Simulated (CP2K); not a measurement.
# CH6FNSi (SMILES NC(F)[SiH3]) at revPBE-D3(BJ)/TZV2P-MOLOPT-PBE-GTH (core potential)

Aim: the energy change on altering one bond length of CH6FNSi at revPBE-D3(BJ)/TZV2P-MOLOPT-PBE-GTH (core potential), from 2 runs. 

The calculation is run with CP2K 2026.2.

## Step 1: The molecule

CH6FNSi: 10 atoms, total charge 0, spin state singlet. SMILES: `NC(F)[SiH3]`. The shape is that of a PBE0-D4/def2-TZVP optimisation. This is one conformer, not always the lowest.

Bond lengths: N1–C2 1.404 Å, C2–F3 1.424 Å, C2–Si4 1.905 Å, N1–H5 1.010 Å, N1–H6 1.011 Å, C2–H7 1.095 Å, Si4–H8 1.488 Å, Si4–H9 1.485 Å, Si4–H10 1.484 Å. Some angles: N1–C2–F3 112.9°, N1–C2–Si4 111.4°, F3–C2–Si4 107.5°, N1–C2–H7 109.0°, F3–C2–H7 104.9°, Si4–C2–H7 111.0°, C2–N1–H5 113.5°, C2–N1–H6 113.8°, C2–Si4–H8 108.0°, C2–Si4–H9 109.4°.

## Step 2: The energy at revPBE-D3(BJ)/TZV2P-MOLOPT-PBE-GTH (core potential)

Contents of mol.inp:

```
&GLOBAL
  PROJECT mol
  RUN_TYPE ENERGY
  PRINT_LEVEL MEDIUM
&END GLOBAL

&FORCE_EVAL
  METHOD QUICKSTEP
  &DFT
    BASIS_SET_FILE_NAME BASIS_MOLOPT_UZH
    POTENTIAL_FILE_NAME POTENTIAL_UZH
    CHARGE 0
    MULTIPLICITY 1
    &QS
      METHOD GPW
      EPS_DEFAULT 1.0E-10
    &END QS
    &MGRID
      CUTOFF 400
      REL_CUTOFF 50
      NGRIDS 4
    &END MGRID
    &POISSON
      PERIODIC NONE
      POISSON_SOLVER MULTIPOLE
    &END POISSON
    &SCF
      SCF_GUESS ATOMIC
      EPS_SCF 1.0E-06
      MAX_SCF 100
      ADDED_MOS 5
      &DIAGONALIZATION
        ALGORITHM STANDARD
      &END DIAGONALIZATION
      &MIXING
        METHOD BROYDEN_MIXING
        ALPHA 0.3
        NBUFFER 8
      &END MIXING
    &END SCF
    &XC
      &XC_FUNCTIONAL
        &PBE
          PARAMETRIZATION REVPBE
        &END PBE
      &END XC_FUNCTIONAL
      &VDW_POTENTIAL
        POTENTIAL_TYPE PAIR_POTENTIAL
        &PAIR_POTENTIAL
          TYPE DFTD3(BJ)
          PARAMETER_FILE_NAME dftd3.dat
          REFERENCE_FUNCTIONAL revPBE
          R_CUTOFF 15
        &END PAIR_POTENTIAL
      &END VDW_POTENTIAL
    &END XC
    ! extra output
    &PRINT
      &MOMENTS
        PERIODIC F
        REFERENCE COM
        MAX_MOMENT 1
      &END MOMENTS
      &MO ON
        ENERGIES T
        OCCUPATION_NUMBERS T
        NDIGITS 6
        &EACH
          QS_SCF 0
        &END EACH
        ADD_LAST NUMERIC
      &END MO
      &HIRSHFELD OFF
      &END HIRSHFELD
    &END PRINT
  &END DFT
  ! structure
  &SUBSYS
    &CELL
      ABC [angstrom] 9.6 10.8 10.4
      PERIODIC NONE
    &END CELL
    &COORD
      N     -0.709300     1.106200    -0.683700
      C      0.455500     0.478500    -0.215300
      F      1.309800     0.039200    -1.266300
      Si     0.043500    -1.040200     0.858700
      H     -1.314600     0.492200    -1.210300
      H     -0.533600     1.953500    -1.206700
      H      1.050900     1.206200     0.345400
      H     -0.942300    -1.872100     0.117600
      H     -0.551100    -0.588800     2.142400
      H      1.274200    -1.825900     1.121100
    &END COORD
    &TOPOLOGY
      &CENTER_COORDINATES
      &END CENTER_COORDINATES
    &END TOPOLOGY
    &KIND N
      BASIS_SET TZV2P-MOLOPT-PBE-GTH-q5
      POTENTIAL GTH-PBE-q5
    &END KIND
    &KIND C
      BASIS_SET TZV2P-MOLOPT-PBE-GTH-q4
      POTENTIAL GTH-PBE-q4
    &END KIND
    &KIND F
      BASIS_SET TZV2P-MOLOPT-PBE-GTH-q7
      POTENTIAL GTH-PBE-q7
    &END KIND
    &KIND Si
      BASIS_SET TZV2P-MOLOPT-PBE-GTH-q4
      POTENTIAL GTH-PBE-q4
    &END KIND
    &KIND H
      BASIS_SET TZV2P-MOLOPT-PBE-GTH-q1
      POTENTIAL GTH-PBE-q1
    &END KIND
  &END SUBSYS
&END FORCE_EVAL
```

Command:

```
$ OMP_NUM_THREADS=1 cp2k.psmp -i mol.inp -o mol.out
```

Standard output:

```text
CP2K| version string:                                       CP2K version 2026.2
[...]
 GLOBAL| Method name                                                        CP2K
[...]
 GLOBAL| Run type                                                         ENERGY
[...]
 DFT| Spin restricted Kohn-Sham (RKS) calculation                            RKS
 DFT| Multiplicity                                                             1
[...]
 DFT| Charge                                                                   0
[...]
 FUNCTIONAL| PBE:
[...]
 QS| Method:                                                                 GPW
[...]
 QS| Density cutoff [a.u.]:                                                200.0
[...]
 QS| Relative density cutoff [a.u.]:                                        25.0
[...]
                             - Atoms:                                         10
[...]
                             - Spherical basis functions:                    200
[...]
 Number of electrons:                                                         26
[...]
     1 NoMix/Diag. 0.30E+00    1.2     0.74271595       -47.0488670799 -4.70E+01
[...]
    22 Broy./Diag. 0.30E+00    1.5     0.00000062       -47.4288538793 -2.85E-07
  *** SCF run converged in    22 steps ***
[...]
  Overlap energy of the core charge distribution:               0.00000052993476
  Self energy of the core charge distribution:               -121.22872331988880
  Core Hamiltonian energy:                                     34.94423782250822
  Hartree energy:                                              51.25217497371719
  Exchange-correlation energy:                                -12.37992818368586
  Dispersion energy:                                           -0.01661570184778
  Total energy:                                               -47.42885387926227
[...]
                     Mulliken Population Analysis
 #  Atom  Element  Kind  Atomic population                           Net charge
       1     N        1          5.125490                             -0.125490
       2     C        2          3.547535                              0.452465
       3     F        3          7.345212                             -0.345212
       4     Si       4          3.648984                              0.351016
       5     H        5          1.009607                             -0.009607
       6     H        5          1.032338                             -0.032338
       7     H        5          1.013324                             -0.013324
       8     H        5          1.097884                             -0.097884
       9     H        5          1.090435                             -0.090435
      10     H        5          1.089190                             -0.089190
 # Total charge                             26.000000                  0.000000
[...]
  Dipole moment [Debye]
    X= -0.9066373E+00 Y=  0.8861627E+00 Z=  0.8066396E-01  Total=      1.2703473
 ENERGY| Total FORCE_EVAL ( QS ) energy [hartree]            -47.428853879262270
[...]
```

Run time: 34 s. Hardware: 1 thread of Arm Neoverse V2, shared host; peak memory 1.5 GiB.

## Step 3: The distorted shape, same level

Contents of molecule.inp:

```
&GLOBAL
    PROJECT molecule
    RUN_TYPE ENERGY
    PRINT_LEVEL MEDIUM
&END GLOBAL

&FORCE_EVAL
    METHOD Quickstep
    &DFT
        BASIS_SET_FILE_NAME BASIS_MOLOPT_UZH
        POTENTIAL_FILE_NAME POTENTIAL_UZH
        # Quickstep
        &QS
            METHOD GPW
            EPS_DEFAULT 1.0E-10
        &END QS
        &MGRID
            CUTOFF 400
            REL_CUTOFF 50
            NGRIDS 4
        &END MGRID
        &POISSON
            PERIODIC NONE
            POISSON_SOLVER MULTIPOLE
        &END POISSON
        # SCF settings
        &SCF
            SCF_GUESS ATOMIC
            EPS_SCF 1.0E-06
            MAX_SCF 100
            ADDED_MOS 5
            &DIAGONALIZATION
                ALGORITHM STANDARD
            &END DIAGONALIZATION
            &MIXING
                METHOD BROYDEN_MIXING
                ALPHA 0.3
                NBUFFER 8
            &END MIXING
        &END SCF
        # exchange and correlation
        &XC
            &XC_FUNCTIONAL
                &PBE
                    PARAMETRIZATION REVPBE
                &END PBE
            &END XC_FUNCTIONAL
            &VDW_POTENTIAL
                POTENTIAL_TYPE PAIR_POTENTIAL
                &PAIR_POTENTIAL
                    TYPE DFTD3(BJ)
                    PARAMETER_FILE_NAME dftd3.dat
                    REFERENCE_FUNCTIONAL revPBE
                    R_CUTOFF 15
                &END PAIR_POTENTIAL
            &END VDW_POTENTIAL
        &END XC
        # extra output
        &PRINT
            &MOMENTS
                PERIODIC F
                REFERENCE COM
                MAX_MOMENT 1
            &END MOMENTS
            &MO ON
                ENERGIES T
                OCCUPATION_NUMBERS T
                NDIGITS 6
                &EACH
                    QS_SCF 0
                &END EACH
                ADD_LAST NUMERIC
            &END MO
            &HIRSHFELD OFF
            &END HIRSHFELD
        &END PRINT
    &END DFT
    # structure
    &SUBSYS
        &CELL
            ABC 10.6 11.3 10.7
            PERIODIC NONE
        &END CELL
        &COORD
            UNIT bohr
            N     -3.1012636     3.0393372    -2.0001069
            C      0.8607702     0.9042340    -0.4068580
            F      2.4751633     0.0740773    -2.3929602
            Si     0.0822031    -1.9656931     1.6227078
            H     -4.2451148     1.8790454    -2.9952367
            H     -2.7692387     4.6405022    -2.9884337
            H      1.9859132     2.2793877     0.6527114
            H     -1.7806889    -3.5377563     0.2222318
            H     -1.0414281    -1.1126707     4.0485492
            H      2.4078890    -3.4504509     2.1185720
        &END COORD
        &TOPOLOGY
            &CENTER_COORDINATES
            &END CENTER_COORDINATES
        &END TOPOLOGY
        &KIND N
            BASIS_SET TZV2P-MOLOPT-PBE-GTH-q5
            POTENTIAL GTH-PBE-q5
        &END KIND
        &KIND C
            BASIS_SET TZV2P-MOLOPT-PBE-GTH-q4
            POTENTIAL GTH-PBE-q4
        &END KIND
        &KIND F
            BASIS_SET TZV2P-MOLOPT-PBE-GTH-q7
            POTENTIAL GTH-PBE-q7
        &END KIND
        &KIND Si
            BASIS_SET TZV2P-MOLOPT-PBE-GTH-q4
            POTENTIAL GTH-PBE-q4
        &END KIND
        &KIND H
            BASIS_SET TZV2P-MOLOPT-PBE-GTH-q1
            POTENTIAL GTH-PBE-q1
        &END KIND
    &END SUBSYS
&END FORCE_EVAL
```

Command:

```
$ OMP_NUM_THREADS=1 cp2k.psmp -i molecule.inp > molecule.out 2>&1
```

Standard output:

```text
CP2K| version string:                                       CP2K version 2026.2
[...]
 GLOBAL| Method name                                                        CP2K
[...]
 GLOBAL| Run type                                                         ENERGY
[...]
 DFT| Spin restricted Kohn-Sham (RKS) calculation                            RKS
 DFT| Multiplicity                                                             1
[...]
 DFT| Charge                                                                   0
[...]
 FUNCTIONAL| PBE:
[...]
 QS| Method:                                                                 GPW
[...]
 QS| Density cutoff [a.u.]:                                                200.0
[...]
 QS| Relative density cutoff [a.u.]:                                        25.0
[...]
                             - Atoms:                                         10
[...]
                             - Spherical basis functions:                    200
[...]
 Number of electrons:                                                         26
[...]
     1 NoMix/Diag. 0.30E+00    1.6     0.71621485       -46.7595542504 -4.68E+01
[...]
    24 Broy./Diag. 0.30E+00    2.0     0.00000085       -47.2857262817 -2.17E-07
  *** SCF run converged in    24 steps ***
[...]
  Overlap energy of the core charge distribution:               0.00000051541344
  Self energy of the core charge distribution:               -121.22872331988880
  Core Hamiltonian energy:                                     34.31932229322651
  Hartree energy:                                              51.78248533841824
  Exchange-correlation energy:                                -12.14431425362169
  Dispersion energy:                                           -0.01449685525052
  Total energy:                                               -47.28572628170283
[...]
                     Mulliken Population Analysis
 #  Atom  Element  Kind  Atomic population                           Net charge
       1     N        1          5.209313                             -0.209313
       2     C        2          3.745074                              0.254926
       3     F        3          7.278157                             -0.278157
       4     Si       4          3.609609                              0.390391
       5     H        5          0.987291                              0.012709
       6     H        5          0.993264                              0.006736
       7     H        5          0.937136                              0.062864
       8     H        5          1.081743                             -0.081743
       9     H        5          1.078839                             -0.078839
      10     H        5          1.079574                             -0.079574
 # Total charge                             26.000000                  0.000000
[...]
  Dipole moment [Debye]
    X=  0.6539636E+00 Y= -0.4035454E+00 Z=  0.6171310E+00  Total=      0.9855800
 ENERGY| Total FORCE_EVAL ( QS ) energy [hartree]            -47.285726281702829
[...]
```

Wall time 47 s (1 thread of Arm Neoverse V2, shared host); peak memory 1.7 GiB.

## Step 4: Results

At revPBE-D3(BJ)/TZV2P-MOLOPT-PBE-GTH (core potential):

| quantity | value |
| --- | --- |
| first shape: total energy | -47.42885 Eh |
| first shape: dipole moment | 1.27 D |
| first shape: HOMO energy | -6.45 eV |
| first shape: LUMO energy | -0.11 eV |
| first shape: HOMO–LUMO gap | 6.34 eV |
| first shape: dispersion energy | -43.62 kJ/mol |
| distorted shape: total energy | -47.28573 Eh |
| distorted shape: dipole moment | 0.99 D |
| distorted shape: HOMO energy | -5.40 eV |
| distorted shape: LUMO energy | -4.16 eV |
| distorted shape: HOMO–LUMO gap | 1.24 eV |
| distorted shape: dispersion energy | -38.06 kJ/mol |
| energy change with the N1–C2 bond stretched from 1.404 to 2.526 Å | 3.895 eV |

What this shows: One bond (distorted shape) is far stretched, which a spin-restricted single reference describes badly; a broken-symmetry solution may lie lower. With the N1–C2 bond stretched from 1.404 to 2.526 Å the energy rises by 3.89 eV (376 kJ/mol). The first shape isn't relaxed at this level, so the change isn't measured from a minimum. A restricted reference can't describe the breaking bond well at this length.
